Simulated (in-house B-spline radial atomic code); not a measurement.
# Cn²⁺: excited configurations, part 2 of 2

Wanted: excitation energies of Cn²⁺ as differences of total energies (ΔSCF).

Calculated with an in-house B-spline radial atomic code; scalar-relativistic (X2C) PBE0, spin-polarised. Wanted: excitation energies of Cn²⁺ as differences of total energies (ΔSCF).

## (5) Run with [Rn] 5f13 6d9 7s1 7d1

Input settings:

```ini
Z = 112
electrons = 110.0
configuration = [Rn] 5f13 6d9 7s1 7d1
hamiltonian = x2c
method = pbe0
spin_polarised = True
nucleus = fermi
rms_radius = 6.071585889341805
mass_number = 285
atomic_mass = 285.177227
speed_of_light = 137.035999084
exact_exchange = averaged over the configuration
```

From the record:

```text
{
  "status": "converged",
  "scf [iteration, energy, orbital gradient]": [
    [1, -47010.6091753, 3.25],
    [2, -47018.9147582, 0.325],
    [3, -47020.0314326, 0.13],
    [4, -47020.1298237, 0.0517],
    [5, -47020.1385246, 0.0136],
    [6, -47020.1401039, 0.00229],
    [7, -47020.1401624, 0.000183],
    [8, -47020.1401634, 6.68e-05],
    [9, -47020.1401636, 6.47e-06],
    [10, -47020.1401636, 9.65e-07]
  ],
  "energy [hartree]": {"total": -47020.1401636, "kinetic": 67108.8421482, "nuclear": -130161.750179, "coulomb": 16748.6204185, "exact_exchange": -175.082444045, "xc": -540.770107152},
  "orbitals [hartree, bohr; first row names the columns]": [
    ["name", "occ", "eps", "<r>"],
    ["1s up", 1.0, -7029.0854, 0.0087509],
    ["1s down", 1.0, -7029.0827, 0.0087509],
    ["2s up", 1.0, -1432.3498, 0.039913],
    ["2s down", 1.0, -1432.3456, 0.039913],
    ["2p up", 3.0, -1095.8705, 0.040305],
    ["2p down", 3.0, -1095.8669, 0.040305],
    ["3s up", 1.0, -385.78362, 0.10665],
    ["3s down", 1.0, -385.76915, 0.10665],
    ["3p up", 3.0, -295.625, 0.11533],
    ["3p down", 3.0, -295.60912, 0.11532],
    ["3d up", 5.0, -233.31845, 0.10815],
    ["3d down", 5.0, -233.30244, 0.10814],
    ["4s up", 1.0, -111.51768, 0.22919],
    ["4s down", 1.0, -111.50598, 0.22919],
    ["4p up", 3.0, -82.112261, 0.25501],
    ["4p down", 3.0, -82.102965, 0.255],
    ["4d up", 5.0, -58.701682, 0.26602],
    ["4d down", 5.0, -58.690699, 0.266],
    ["5s up", 1.0, -29.99212, 0.45433],
    ["5s down", 1.0, -29.949562, 0.45421],
    ["5p up", 3.0, -20.131756, 0.52028],
    ["5p down", 3.0, -20.081147, 0.52013],
    ["4f up", 7.0, -38.133849, 0.25288],
    ["4f down", 7.0, -38.116812, 0.25294],
    ["5d up", 5.0, -11.64841, 0.59101],
    ["5d down", 5.0, -11.588318, 0.59105],
    ["6s up", 1.0, -6.3964296, 0.92505],
    ["6s down", 1.0, -6.3459709, 0.9251],
    ["6p up", 3.0, -3.6399183, 1.1372],
    ["6p down", 3.0, -3.5841357, 1.1339],
    ["5f up", 7.0, -4.1482867, 0.7017],
    ["5f down", 6.0, -4.1025908, 0.70145],
    ["6d up", 5.0, -1.4097367, 1.557],
    ["6d down", 4.0, -1.3546628, 1.5539],
    ["7s up", 1.0, -1.2652574, 2.1268],
    ["7d up", 1.0, -0.36768373, 4.6055]
  ],
  "sum_r [bohr^k]": {"-1": 1264.761, "1": 58.97196, "2": 80.29761},
  "energy_minus_base [hartree]": 3.38798821
}
```

Wall time 0.37 s (1 thread, shared host).

## (6) Configuration [Rn] 5f14 6d9 8p1

The settings differ from step 5 so:

```diff
@@ -2,3 +2,3 @@
 electrons = 110.0
-configuration = [Rn] 5f13 6d9 7s1 7d1
+configuration = [Rn] 5f14 6d9 8p1
 hamiltonian = x2c
```

From the record:

```text
{
  "status": "converged",
  "scf [iteration, energy, orbital gradient]": [
    [1, -47013.9984479, 3.25],
    [2, -47021.8728552, 0.344],
    [3, -47022.6167166, 0.127],
    [4, -47022.6897549, 0.0511],
    [5, -47022.6964143, 0.0118],
    [6, -47022.6975341, 0.00187],
    [7, -47022.6975761, 0.000125],
    [8, -47022.6975764, 6.59e-05],
    [9, -47022.6975766, 4.48e-06],
    [10, -47022.6975766, 3.97e-07]
  ],
  "energy [hartree]": {"total": -47022.6975766, "kinetic": 67108.1921858, "nuclear": -130200.098826, "coulomb": 16785.9441844, "exact_exchange": -175.431441662, "xc": -541.303679435},
  "orbitals [hartree, bohr; first row names the columns]": [
    ["name", "occ", "eps", "<r>"],
    ["1s up", 1.0, -7028.721, 0.0087509],
    ["1s down", 1.0, -7028.721, 0.0087509],
    ["2s up", 1.0, -1431.9562, 0.039912],
    ["2s down", 1.0, -1431.9542, 0.039912],
    ["2p up", 3.0, -1095.4767, 0.040305],
    ["2p down", 3.0, -1095.4746, 0.040305],
    ["3s up", 1.0, -385.3517, 0.10665],
    ["3s down", 1.0, -385.35092, 0.10665],
    ["3p up", 3.0, -295.19271, 0.11533],
    ["3p down", 3.0, -295.19186, 0.11533],
    ["3d up", 5.0, -232.88708, 0.10814],
    ["3d down", 5.0, -232.88548, 0.10814],
    ["4s up", 1.0, -111.09926, 0.22921],
    ["4s down", 1.0, -111.09736, 0.22921],
    ["4p up", 3.0, -81.69913, 0.25503],
    ["4p down", 3.0, -81.697442, 0.25503],
    ["4d up", 5.0, -58.289358, 0.26605],
    ["4d down", 5.0, -58.287141, 0.26605],
    ["5s up", 1.0, -29.591066, 0.45464],
    ["5s down", 1.0, -29.586462, 0.45466],
    ["5p up", 3.0, -19.747273, 0.52104],
    ["5p down", 3.0, -19.743039, 0.52107],
    ["4f up", 7.0, -37.714585, 0.25294],
    ["4f down", 7.0, -37.713018, 0.25294],
    ["5d up", 5.0, -11.287481, 0.59311],
    ["5d down", 5.0, -11.283192, 0.59318],
    ["6s up", 1.0, -6.1624021, 0.93422],
    ["6s down", 1.0, -6.1460796, 0.93277],
    ["6p up", 3.0, -3.4761228, 1.1534],
    ["6p down", 3.0, -3.4450599, 1.1509],
    ["5f up", 7.0, -3.8300439, 0.71065],
    ["5f down", 7.0, -3.8242031, 0.70974],
    ["6d up", 5.0, -1.3280653, 1.605],
    ["6d down", 4.0, -1.2997105, 1.6088],
    ["8p up", 1.0, -0.32701368, 6.1644]
  ],
  "sum_r [bohr^k]": {"-1": 1265.095, "1": 59.8307, "2": 96.48157},
  "energy_minus_base [hartree]": 0.830575228
}
```

It took 0.34 s on 1 thread, shared host.

## (7) [Rn] 5f14 6d8 7s1 8f1

The settings differ from step 6 so:

```diff
@@ -2,3 +2,3 @@
 electrons = 110.0
-configuration = [Rn] 5f14 6d9 8p1
+configuration = [Rn] 5f14 6d8 7s1 8f1
 hamiltonian = x2c
```

From the record:

```text
{
  "status": "converged",
  "scf [iteration, energy, orbital gradient]": [
    [1, -47013.5534461, 3.24],
    [2, -47021.6252068, 0.343],
    [3, -47022.3616399, 0.127],
    [4, -47022.4367317, 0.0511],
    [5, -47022.4441025, 0.0118],
    [6, -47022.4452101, 0.0018],
    [7, -47022.4452443, 9.39e-05],
    [8, -47022.4452445, 5.39e-05],
    [9, -47022.4452446, 7.23e-06],
    [10, -47022.4452446, 3e-06],
    [11, -47022.4452446, 4.36e-07]
  ],
  "energy [hartree]": {"total": -47022.4452446, "kinetic": 67109.5687621, "nuclear": -130181.955379, "coulomb": 16766.4762126, "exact_exchange": -175.366345731, "xc": -541.16849499},
  "orbitals [hartree, bohr; first row names the columns]": [
    ["name", "occ", "eps", "<r>"],
    ["1s up", 1.0, -7028.8987, 0.0087509],
    ["1s down", 1.0, -7028.8961, 0.0087509],
    ["2s up", 1.0, -1432.1425, 0.039912],
    ["2s down", 1.0, -1432.1372, 0.039912],
    ["2p up", 3.0, -1095.6627, 0.040305],
    ["2p down", 3.0, -1095.6582, 0.040305],
    ["3s up", 1.0, -385.53605, 0.10665],
    ["3s down", 1.0, -385.5333, 0.10665],
    ["3p up", 3.0, -295.37635, 0.11533],
    ["3p down", 3.0, -295.37415, 0.11532],
    ["3d up", 5.0, -233.0715, 0.10814],
    ["3d down", 5.0, -233.06786, 0.10814],
    ["4s up", 1.0, -111.28307, 0.2292],
    ["4s down", 1.0, -111.27775, 0.22921],
    ["4p up", 3.0, -81.882007, 0.25503],
    ["4p down", 3.0, -81.877813, 0.25503],
    ["4d up", 5.0, -58.472322, 0.26605],
    ["4d down", 5.0, -58.467087, 0.26605],
    ["5s up", 1.0, -29.775478, 0.45462],
    ["5s down", 1.0, -29.76378, 0.45466],
    ["5p up", 3.0, -19.930213, 0.52106],
    ["5p down", 3.0, -19.92021, 0.52108],
    ["4f up", 7.0, -37.897212, 0.25294],
    ["4f down", 7.0, -37.893381, 0.25293],
    ["5d up", 5.0, -11.470504, 0.59313],
    ["5d down", 5.0, -11.460087, 0.59315],
    ["6s up", 1.0, -6.3508965, 0.93322],
    ["6s down", 1.0, -6.312161, 0.93061],
    ["6p up", 3.0, -3.6589126, 1.1526],
    ["6p down", 3.0, -3.5892638, 1.1444],
    ["5f up", 7.0, -4.0128868, 0.71051],
    ["5f down", 7.0, -3.9992565, 0.70856],
    ["6d up", 5.0, -1.4962, 1.5874],
    ["6d down", 3.0, -1.4200884, 1.5845],
    ["7s up", 1.0, -1.3805312, 2.1323],
    ["8f up", 1.0, -0.13382576, 13.461]
  ],
  "sum_r [bohr^k]": {"-1": 1264.94, "1": 67.45489, "2": 261.411},
  "energy_minus_base [hartree]": 1.08290718
}
```

It took 0.38 s on 1 thread, shared host.

## (8) Configuration [Xe] 4f14 5d9 5f14 6s2 6p6 6d10 7s1

The settings differ from step 7 so:

```diff
@@ -2,3 +2,3 @@
 electrons = 110.0
-configuration = [Rn] 5f14 6d8 7s1 8f1
+configuration = [Xe] 4f14 5d9 5f14 6s2 6p6 6d10 7s1
 hamiltonian = x2c
```

From the record:

```text
{
  "status": "converged",
  "scf [iteration, energy, orbital gradient]": [
    [1, -47004.318392, 3.24],
    [2, -47012.2067317, 0.336],
    [3, -47013.4403165, 0.138],
    [4, -47013.5290012, 0.0522],
    [5, -47013.5359408, 0.0135],
    [6, -47013.5373672, 0.00229],
    [7, -47013.5374351, 0.000255],
    [8, -47013.5374371, 7.84e-05],
    [9, -47013.5374372, 6.3e-06],
    [10, -47013.5374372, 4.06e-07]
  ],
  "energy [hartree]": {"total": -47013.5374372, "kinetic": 67101.1114138, "nuclear": -130167.226803, "coulomb": 16768.4640672, "exact_exchange": -175.024767452, "xc": -540.861347758},
  "orbitals [hartree, bohr; first row names the columns]": [
    ["name", "occ", "eps", "<r>"],
    ["1s up", 1.0, -7029.039, 0.0087509],
    ["1s down", 1.0, -7029.0361, 0.0087509],
    ["2s up", 1.0, -1432.289, 0.039912],
    ["2s down", 1.0, -1432.2715, 0.039912],
    ["2p up", 3.0, -1095.8091, 0.040304],
    ["2p down", 3.0, -1095.7918, 0.040304],
    ["3s up", 1.0, -385.6352, 0.10665],
    ["3s down", 1.0, -385.62576, 0.10665],
    ["3p up", 3.0, -295.47294, 0.11532],
    ["3p down", 3.0, -295.46352, 0.11532],
    ["3d up", 5.0, -233.17425, 0.10813],
    ["3d down", 5.0, -233.15858, 0.10814],
    ["4s up", 1.0, -111.35748, 0.22918],
    ["4s down", 1.0, -111.3377, 0.22919],
    ["4p up", 3.0, -81.950635, 0.25499],
    ["4p down", 3.0, -81.934033, 0.25499],
    ["4d up", 5.0, -58.539732, 0.26599],
    ["4d down", 5.0, -58.518342, 0.26605],
    ["5s up", 1.0, -29.803716, 0.4541],
    ["5s down", 1.0, -29.737766, 0.45391],
    ["5p up", 3.0, -19.931372, 0.51979],
    ["5p down", 3.0, -19.84816, 0.51973],
    ["4f up", 7.0, -37.964315, 0.25285],
    ["4f down", 7.0, -37.948052, 0.25282],
    ["5d up", 5.0, -11.434481, 0.59001],
    ["5d down", 4.0, -11.377232, 0.59101],
    ["5f up", 7.0, -3.9164378, 0.69921],
    ["5f down", 7.0, -3.8608131, 0.70102],
    ["6s up", 1.0, -6.1325826, 0.92401],
    ["6s down", 1.0, -6.1058384, 0.92572],
    ["6p up", 3.0, -3.371508, 1.1397],
    ["6p down", 3.0, -3.3552593, 1.1382],
    ["6d up", 5.0, -1.1695955, 1.6],
    ["6d down", 5.0, -1.1464753, 1.5921],
    ["7s up", 1.0, -1.0829549, 2.2031]
  ],
  "sum_r [bohr^k]": {"-1": 1264.811, "1": 56.50352, "2": 61.66189},
  "energy_minus_base [hartree]": 9.99071456
}
```

Wall time 0.31 s (1 thread, shared host).

## (9) The excitation energies

This closing draws on all 2 parts.

| net move | configuration | 2|M_S|+1 | energy above the reference (eV) | largest <r> (bohr) |
| --- | --- | --- | --- | --- |
| 7s → 7p | [Rn] 5f14 6d9 7p1 | 3 | 12.538 | 3.04 |
| 7s → 8p | [Rn] 5f14 6d9 8p1 | 3 | 22.601 | 6.16 |
| 6d → 8f | [Rn] 5f14 6d8 7s1 8f1 | 5 | 29.467 | 13.5 |
| 5f → 8s | [Rn] 5f13 6d9 7s1 8s1 | 5 | 90.174 | 4.77 |
| 5f → 7d | [Rn] 5f13 6d9 7s1 7d1 | 5 | 92.192 | 4.61 |
| 5d → 6d | [Xe] 4f14 5d9 5f14 6s2 6p6 6d10 7s1 | 3 | 271.86 | 2.20 |

At the bottom stands 7s → 7p (12.538 eV), at the top 5d → 6d (271.86 eV). 3 of them lie more than 60 % above minus the reference's highest level (29.187 eV), in the range where a state can decay by emitting an electron. The reference has 2|M_S|+1 = 3; 3 of the configurations differ from it in spin. These are spherical averages at the typed spins, not spectroscopic levels.
